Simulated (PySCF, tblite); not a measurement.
# C7H13B: geometry, infrared bands and NMR shifts

Aim: predict the infrared bands and NMR shifts of C7H13B (`C=CC(=C)CB(C)C`).

Programs: tblite 0.8.0 and PySCF 2.14.0, with density-fitted response routines of our own. Each step states its level of theory. These are calculated values for one molecule in the gas phase, unless marked as measured. Atoms count from 0, in the outputs and in this text.

## 1. The molecule as given

21 atoms, charge 0, multiplicity 1; geometry from: force field or distance geometry start.

Bonds of the start (Å): C0–C1 1.33, C1–C2 1.51, C2–C3 1.33, C2–C4 1.51, C4–B5 1.60, B5–C6 1.59, B5–C7 1.60, C0–H8 1.08, C0–H9 1.09, C1–H10 1.08, C3–H11 1.09, C3–H12 1.07, C4–H13 1.10, C4–H14 1.12, C6–H15 1.10, C6–H16 1.11, C6–H17 1.11, C7–H18 1.11, C7–H19 1.11, C7–H20 1.10.

## 2. Optimising the geometry with GFN2-xTB

Job settings and geometry (Å):

```
{"job": {"kind": "relax", "xc": "GFN2-xTB", "basis": "xTB"}, "charge": 0, "multiplicity": 1}
C     -1.878500     1.530500    -0.895300
C     -2.008700     0.212500    -0.988300
C     -1.231800    -0.751900    -0.130000
C     -1.369300    -2.050700    -0.383500
C     -0.305700    -0.288600     0.969400
B      1.113700     0.136500     0.361100
C      2.008000    -0.934100    -0.409300
C      1.688900     1.615600     0.584600
H     -1.211200     2.009800    -0.196300
H     -2.479200     2.163900    -1.543300
H     -2.696200    -0.187800    -1.718500
H     -0.821000    -2.793100     0.204400
H     -2.025400    -2.422300    -1.149100
H     -0.133500    -1.096500     1.703300
H     -0.763000     0.564800     1.523600
H      2.971500    -0.486000    -0.700100
H      2.204500    -1.797500     0.266000
H      1.467300    -1.292900    -1.309900
H      1.849400     2.092100    -0.400900
H      0.970200     2.225800     1.169300
H      2.641100     1.566800     1.135500
```

On the command line:

```
> OMP_NUM_THREADS=1 python probes_run.py task.json out
```

The driver reads the jobs from task.json and runs them one after another.

Output:

```text
step      E/eV     max force
  0    -619.55099    1.620
  1    -619.64658    0.641
  2    -619.69926    0.582
  3    -619.72458    0.356
  4    -619.73230    0.236
  5    -619.73843    0.188
  6    -619.74522    0.190
  7    -619.74838    0.147
  8    -619.74966    0.087
  9    -619.75054    0.077
 10    -619.75142    0.080
 11    -619.75246    0.107
 12    -619.75333    0.079
 13    -619.75416    0.078
 14    -619.75486    0.064
 15    -619.75551    0.075
 16    -619.75610    0.064
 17    -619.75658    0.069
 18    -619.75694    0.057
 19    -619.75722    0.042
 20    -619.75749    0.041
 21    -619.75774    0.042
 22    -619.75797    0.041
 23    -619.75814    0.034
 24    -619.75828    0.036
 25    -619.75840    0.029
 26    -619.75853    0.032
 27    -619.75865    0.024
 28    -619.75878    0.031
 29    -619.75893    0.037
 30    -619.75911    0.036
 31    -619.75932    0.035
 32    -619.75951    0.033
 33    -619.75971    0.033
 34    -619.75995    0.042
 35    -619.76030    0.067
 36    -619.76072    0.076
 37    -619.76116    0.062
 38    -619.76154    0.042
 39    -619.76189    0.039
 40    -619.76219    0.042
 41    -619.76245    0.041
 42    -619.76270    0.045
 43    -619.76304    0.054
 44    -619.76352    0.063
 45    -619.76407    0.052
 46    -619.76460    0.067
 47    -619.76513    0.061
 48    -619.76579    0.060
 49    -619.76658    0.074
 50    -619.76734    0.076
 51    -619.76793    0.055
 52    -619.76838    0.051
 53    -619.76881    0.057
 54    -619.76921    0.042
 55    -619.76953    0.047
 56    -619.76976    0.047
 57    -619.77003    0.048
 58    -619.77030    0.039
 59    -619.77064    0.033
 60    -619.77078    0.036
 61    -619.77122    0.053
 62    -619.77178    0.065
 63    -619.77281    0.071
 64    -619.77404    0.084
 65    -619.77525    0.091
 66    -619.77635    0.097
 67    -619.77684    0.126
 68    -619.77884    0.111
 69    -619.78032    0.094
 70    -619.78382    0.092
 71    -619.78499    0.097
 72    -619.78782    0.116
 73    -619.78868    0.056
 74    -619.78933    0.084
 75    -619.78991    0.062
 76    -619.79094    0.047
 77    -619.79188    0.052
 78    -619.79302    0.062
 79    -619.79381    0.061
 80    -619.79455    0.060
 81    -619.79516    0.043
 82    -619.79560    0.057
 83    -619.79603    0.048
 84    -619.79648    0.040
 85    -619.79690    0.047
 86    -619.79750    0.061
 87    -619.79814    0.068
 88    -619.79885    0.054
 89    -619.79949    0.066
 90    -619.79981    0.080
 91    -619.80034    0.060
 92    -619.80062    0.040
 93    -619.80087    0.033
 94    -619.80102    0.028
 95    -619.80123    0.031
 96    -619.80141    0.029
 97    -619.80156    0.024
 98    -619.80168    0.020
 99    -619.80179    0.018
100    -619.80190    0.028
101    -619.80205    0.036
102    -619.80220    0.033
103    -619.80233    0.020
104    -619.80242    0.017
105    -619.80249    0.015
106    -619.80254    0.017
107    -619.80259    0.016
108    -619.80265    0.018
109    -619.80271    0.020
110    -619.80277    0.020
111    -619.80283    0.017
112    -619.80288    0.016
113    -619.80296    0.022
114    -619.80305    0.022
115    -619.80314    0.020
116    -619.80322    0.021
117    -619.80330    0.017
118    -619.80341    0.018
119    -619.80351    0.024
120    -619.80360    0.030
121    -619.80369    0.030
122    -619.80381    0.023
123    -619.80392    0.022
124    -619.80402    0.024
125    -619.80410    0.026
126    -619.80420    0.024
127    -619.80432    0.022
128    -619.80443    0.020
129    -619.80451    0.020
130    -619.80458    0.018
131    -619.80467    0.020
132    -619.80479    0.020
133    -619.80492    0.018
134    -619.80500    0.016
135    -619.80505    0.016
136    -619.80510    0.013
137    -619.80516    0.013
138    -619.80520    0.012
139    -619.80523    0.013
140    -619.80525    0.011
141    -619.80528    0.008
```

Step by step: (not every step is listed)

```csv
step,energy from step 0 (eV),largest force (eV/Å)
0,0.0000,1.6198
1,-0.0956,0.6406
2,-0.1483,0.5816
3,-0.1736,0.3557
4,-0.1813,0.2365
5,-0.1874,0.1880
6,-0.1942,0.1899
7,-0.1974,0.1469
8,-0.1987,0.0867
20,-0.2065,0.0410
32,-0.2085,0.0332
44,-0.2125,0.0633
56,-0.2188,0.0470
68,-0.2278,0.1106
80,-0.2436,0.0601
92,-0.2496,0.0397
104,-0.2514,0.0168
116,-0.2522,0.0207
128,-0.2534,0.0199
136,-0.2541,0.0127
137,-0.2542,0.0128
138,-0.2542,0.0124
139,-0.2542,0.0129
140,-0.2543,0.0110
141,-0.2543,0.0078
```

Distances of close pairs at the start and the end, largest changes first:

```csv
bond,before (Å),after (Å),change (Å)
C1–C2,1.507,1.458,-0.049
B5–C7,1.603,1.578,-0.024
C6–H17,1.110,1.087,-0.023
C6–H16,1.114,1.091,-0.022
C4–H14,1.116,1.093,-0.022
C7–H19,1.109,1.088,-0.021
B5–C6,1.594,1.575,-0.019
C3–H11,1.094,1.077,-0.017
```

The final coordinates are the input of the step that follows.

## 3. Harmonic vibrations with GFN2-xTB

Job settings and geometry (Å):

```
{"job": {"kind": "ir", "xc": "GFN2-xTB", "basis": "xTB"}, "charge": 0, "multiplicity": 1}
C     -1.507190     1.227361    -1.405072
C     -1.829491    -0.033443    -1.142259
C     -1.282085    -0.837322    -0.056344
C     -1.576563    -2.134976     0.025026
C     -0.382429    -0.157758     0.934524
B      1.043689     0.283720     0.393892
C      1.716441    -0.457900    -0.821509
C      1.823967     1.434127     1.141804
H     -0.788018     1.769657    -0.815505
H     -1.944204     1.761344    -2.231977
H     -2.548458    -0.541963    -1.773560
H     -1.184072    -2.762188     0.808018
H     -2.215145    -2.619493    -0.695353
H     -0.197092    -0.849609     1.762380
H     -0.916617     0.690971     1.369865
H      2.389017     0.177431    -1.394108
H      2.328727    -1.271764    -0.429769
H      1.004120    -0.909004    -1.507925
H      1.660302     2.374858     0.614148
H      1.495184     1.592610     2.166700
H      2.900997     1.280285     1.149837
```

Output:

```text
mode    cm-1     km/mol
  1      25.7      0.27
  2      43.1      0.16
  3      65.9      0.28
  4      92.4      1.41
  5     117.5      0.05
  6     127.4      0.09
  7     259.8      0.49
  8     277.8      0.57
  9     291.7      0.15
 10     345.9      0.92
 11     404.6      0.89
 12     433.4      0.95
 13     534.7      0.22
 14     621.9      0.15
 15     677.3      0.56
 16     703.9      2.01
 17     746.4      0.83
 18     755.3      3.32
 19     839.1      1.25
 20     858.0     29.92
 21     877.2     34.54
 22     886.3      2.63
 23     890.7     11.29
 24     897.9    114.89
 25     970.2      2.81
 26    1010.7     13.06
 27    1025.0     16.54
 28    1110.5     13.57
 29    1126.9    118.31
 30    1171.6    194.78
 31    1257.8     69.19
 32    1292.4      2.60
 33    1303.4     27.55
 34    1385.8     40.77
 35    1391.9     19.69
 36    1410.2      4.23
 37    1421.8      1.63
 38    1456.2      6.39
 39    1482.1      0.89
 40    1487.8      0.55
 41    1493.6      0.66
 42    1498.7      1.31
 43    1670.3     11.91
 44    1672.7      5.75
 45    2943.5     26.76
 46    2964.5     29.71
 47    2989.9      4.34
 48    2993.6     42.47
 49    3025.7     11.48
 50    3029.7     68.22
 51    3032.1     26.77
 52    3040.0     43.08
 53    3042.6     28.10
 54    3094.7     28.03
 55    3106.3     19.63
 56    3118.2     44.57
 57    3130.7     66.12
```

Which atoms move in the most intense modes:

```csv
cm⁻¹,km/mol,atoms
898,114.9,"B5 21 %, H15 12 %, C4 11 %"
1127,118.3,B5 54 %
1172,194.8,B5 61 %
1258,69.2,"H14 37 %, C4 23 %, H13 21 %, B5 10 %"
3030,68.2,"H15 43 %, H19 40 %"
3040,43.1,H17 86 %
3118,44.6,"H11 58 %, H12 32 %"
3131,66.1,"H8 62 %, H9 27 %"
```

## 4. NMR shieldings: PBE0/pcSseg-1

Settings changed since step 3:

```diff
@@ -1,2 +1,2 @@
-{"job": {"kind": "ir", "xc": "GFN2-xTB", "basis": "xTB"}, "charge": 0, "multiplicity": 1}
+{"job": {"kind": "nmr", "xc": "PBE0", "basis": "pcSseg-1"}, "charge": 0, "multiplicity": 1}
 C     -1.507190     1.227361    -1.405072
```

Method: GIAO PBE0/pcSseg-1 NMR shielding, non-relativistic, gas phase.

Output:

```text
coarse grid: 16752 points
cycle   1  E = -298.8473808464  dE =  7.457e-01  |g| = 5.533e-01  |ddm| = 4.019e+00
cycle   2  E = -298.8461747963  dE =  1.206e-03  |g| = 5.640e-01  |ddm| = 1.016e+00
cycle   3  E = -298.9307814908  dE = -8.461e-02  |g| = 3.794e-02  |ddm| = 5.422e-01
cycle   4  E = -298.9308846400  dE = -1.031e-04  |g| = 3.290e-02  |ddm| = 6.562e-02
cycle   5  E = -298.9311461469  dE = -2.615e-04  |g| = 7.275e-03  |ddm| = 3.106e-02
cycle   6  E = -298.9311599451  dE = -1.380e-05  |g| = 1.334e-03  |ddm| = 8.008e-03
cycle   7  E = -298.9311603844  dE = -4.392e-07  |g| = 4.177e-04  |ddm| = 1.527e-03
final grid: 159504 points
cycle   8  E = -298.9771601448  dE = -6.176e-05  |g| = 9.303e-03  |ddm| = 4.394e-02
cycle   9  E = -298.9771586584  dE =  1.486e-06  |g| = 9.640e-03  |ddm| = 1.646e-02
cycle  10  E = -298.9771827240  dE = -2.407e-05  |g| = 1.030e-03  |ddm| = 8.866e-03
cycle  11  E = -298.9771829702  dE = -2.462e-07  |g| = 3.385e-04  |ddm| = 1.224e-03
cycle  12  E = -298.9771829990  dE = -2.883e-08  |g| = 7.982e-05  |ddm| = 3.276e-04
cycle  13  E = -298.9771830006  dE = -1.607e-09  |g| = 2.305e-05  |ddm| = 9.354e-05
cycle  14  E = -298.9771830007  dE = -1.231e-10  |g| = 8.105e-06  |ddm| = 2.597e-05
converged SCF energy = -298.9771830007

GIAO shielding tensors (ppm)
atom      isotropic    diamagn.    paramagn.     s11        s22        s33       span
  0 C       66.577     258.778    -192.201    -37.070     69.322    167.479    204.549
  1 C       38.089     253.199    -215.111    -75.225     44.465    145.027    220.252
  2 C       29.951     259.994    -230.043    -85.244     15.741    159.356    244.599
  3 C       63.204     252.175    -188.971    -34.016     81.033    142.594    176.610
  4 C      145.548     252.411    -106.862    128.745    141.863    166.038     37.293
  5 B       10.510     189.138    -178.629    -48.315    -40.656    120.501    168.816
  6 C      173.663     254.052     -80.390    152.449    181.577    186.962     34.513
  7 C      171.944     253.219     -81.275    153.780    173.380    188.673     34.893
  8 H       27.157      35.310      -8.153     24.693     25.892     30.888      6.195
  9 H       26.435      29.272      -2.837     24.899     25.454     28.952      4.053
 10 H       24.943      31.541      -6.597     22.992     24.008     27.830      4.838
 11 H       26.422      32.207      -5.785     23.355     25.208     30.704      7.348
 12 H       26.346      30.995      -4.650     23.463     25.391     30.182      6.719
 13 H       29.754      33.477      -3.723     25.462     30.392     33.408      7.945
 14 H       29.056      33.345      -4.289     26.095     28.497     32.576      6.481
 15 H       30.845      31.380      -0.535     27.518     29.340     35.678      8.160
 16 H       31.473      30.934       0.538     27.027     29.675     37.716     10.689
 17 H       30.522      33.724      -3.202     25.870     30.828     34.867      8.997
 18 H       30.909      30.676       0.232     27.882     28.582     36.262      8.380
 19 H       30.677      31.263      -0.586     26.904     29.902     35.223      8.319
 20 H       30.629      30.086       0.544     26.760     29.442     35.686      8.926
```

Run time: 37 s. Hardware: 1 thread of Arm Neoverse V2, shared host; peak memory 0.9 GiB.

Shifts follow as δ = σ(reference) − σ, with reference shieldings (ppm) from runs at the same level and on the same kind of geometry: 1H TMS 31.72, 13C TMS 186.9, 11B BF3·OEt2 100.1. The references are single molecules in the gas phase. Atoms listed in one row are averaged.

```csv
atoms,environment,σ (ppm),δ (ppm),δ scaled to CDCl3
C2,fully substituted alkene carbon,30.0,157.0,151.3
C1,alkene CH,38.1,148.8,143.3
C3,terminal =CH2 carbon,63.2,123.7,118.8
C0,terminal =CH2 carbon,66.6,120.3,115.5
C4,allylic sp3 CH2 bonded to B,145.5,41.4,38.5
"C6, C7",methyl carbon bonded to B,172.8,14.1,11.9
H10,hydrogen on an alkene CH,24.94,6.77,6.49
H12,hydrogen on a terminal =CH2 carbon,26.35,5.37,5.17
H11,hydrogen on a terminal =CH2 carbon,26.42,5.29,5.10
H9,hydrogen on a terminal =CH2 carbon,26.44,5.28,5.08
H8,hydrogen on a terminal =CH2 carbon,27.16,4.56,4.40
"H13, H14",hydrogen on an allylic sp3 CH2 bonded to B,29.41,2.31,2.28
"H15, H16, H17, H18, H19, H20",hydrogen on a methyl carbon bonded to B,30.84,0.87,0.93
B5,boron bonded to 3 C,10.5,89.6,–
```

The scaled column applies a straight-line fit of computed shieldings to shifts measured in CDCl3 (root-mean-square error 0.16 ppm for H, 1.9 ppm for C).

Charges from the same density, by scheme (e):

```csv
atoms,Mulliken,IAO,Hirshfeld,ESP fit
C0,-0.15,-0.32,-0.10,-0.39
C1,-0.11,-0.13,-0.04,-0.21
C2,-0.38,0.03,0.01,0.34
C3,-0.05,-0.33,-0.11,-0.61
C4,-0.32,-0.41,-0.14,-0.63
B5,0.39,0.35,0.21,0.82
"C6, C7",-0.49,-0.58,-0.20,-0.75
```

Mayer bond orders: C0–C1 1.92, C1–C2 1.09, C2–C3 1.91, C2–C4 1.05, C4–B5 0.97, B5–C6 1.09, B5–C7 1.05.

The fields below are evaluated on a grid from the run's orbitals.

Frontier orbitals at PBE0/pcSseg-1, with the share of their density that lies nearest to each atom:

```csv
orbital,energy (eV),lies on
HOMO,-6.64,"C3 30 %; C0, C2 about 18 % each; C1 9 %"
LUMO,-0.70,"C0, C3 about 21 % each; C1, C2 about 15 % each"
```

ELF in a plane through or near 8 of the atoms.

Ten even steps from '0' (0.00) to '9' (1.00):
```
0000000000000000000000000000
0000000000000000000000000000
0000000000000000000000000000
0000000000000000000000000000
0000000000000000599710000000
0000000000000000899930000000
0000000000000000599845510000
0000133100001210251189970000
0001899746216745586489960000
0003999969544968235312100000
0000467528824622798432000000
0000027997310001422799700000
0000049999101895796688500000
0000017995009996165110000000
0000000000008986786100000000
0000000000000113898200000000
0000000000000001575000000000
0000000000000000000000000000
0000000000000000000000000000
0000000000000000000000000000
```
The map spans 12.0 Å across and 11.2 Å up, centred on the molecule. Atoms in the plane (x, y in Å): C1 (1.9, -1.0), C2 (1.4, 0.3), C3 (2.2, 1.4), B5 (-1.2, 0.3), H8 (0.1, -2.1), H11 (2.0, 2.4), H18 (-2.7, -1.2), H20 (-3.4, 0.3).

On the surface of density 0.002 e/bohr³ the electrostatic potential runs from -0.70 V near C3 to 0.82 V near H8.

## 5. Summary of results

| quantity | value |
| --- | --- |
| strongest single infrared mode (GFN2-xTB) | 1172 cm⁻¹, 195 km/mol |
| zero-point energy (GFN2-xTB) | 111.4 kcal/mol |
| 13C shifts against TMS (PBE0/pcSseg-1, means over atoms taken as alike) | 157.0, 148.8, 123.7, 120.3, 41.4, 14.1 ppm |
| 1H shifts against TMS (PBE0/pcSseg-1, means over atoms taken as alike) | 6.77, 5.37, 5.29, 5.28, 4.56, 2.31, 0.87 ppm |
| 11B shifts against BF3·OEt2 (PBE0/pcSseg-1) | 89.6 ppm |
| surface potential, least and greatest | -0.70 V and 0.82 V |

Over 141 steps the energy fell by 0.254 eV; of the close pairs, C1–C2 changed most, 1.507 to 1.458 Å. All 57 modes are real, so the xTB geometry is a minimum. The strongest single mode, at 1172 cm⁻¹, moves mainly B5. GFN2-xTB is a fitted tight-binding method: band positions and strengths are rough. Its intensities can rank the bands wrongly. H10 (hydrogen on an alkene CH) lies farthest downfield among hydrogen, at 6.77 ppm; olefinic region. At PBE0/pcSseg-1: The widest tensor belongs to C2: span 245 ppm, with a paramagnetic part of -230 ppm. By nearest atom (PBE0/pcSseg-1), the HOMO sits on C3 30 %; C0, C2 about 18 % each and the LUMO on C0, C3 about 21 % each; C1, C2 about 15 % each.
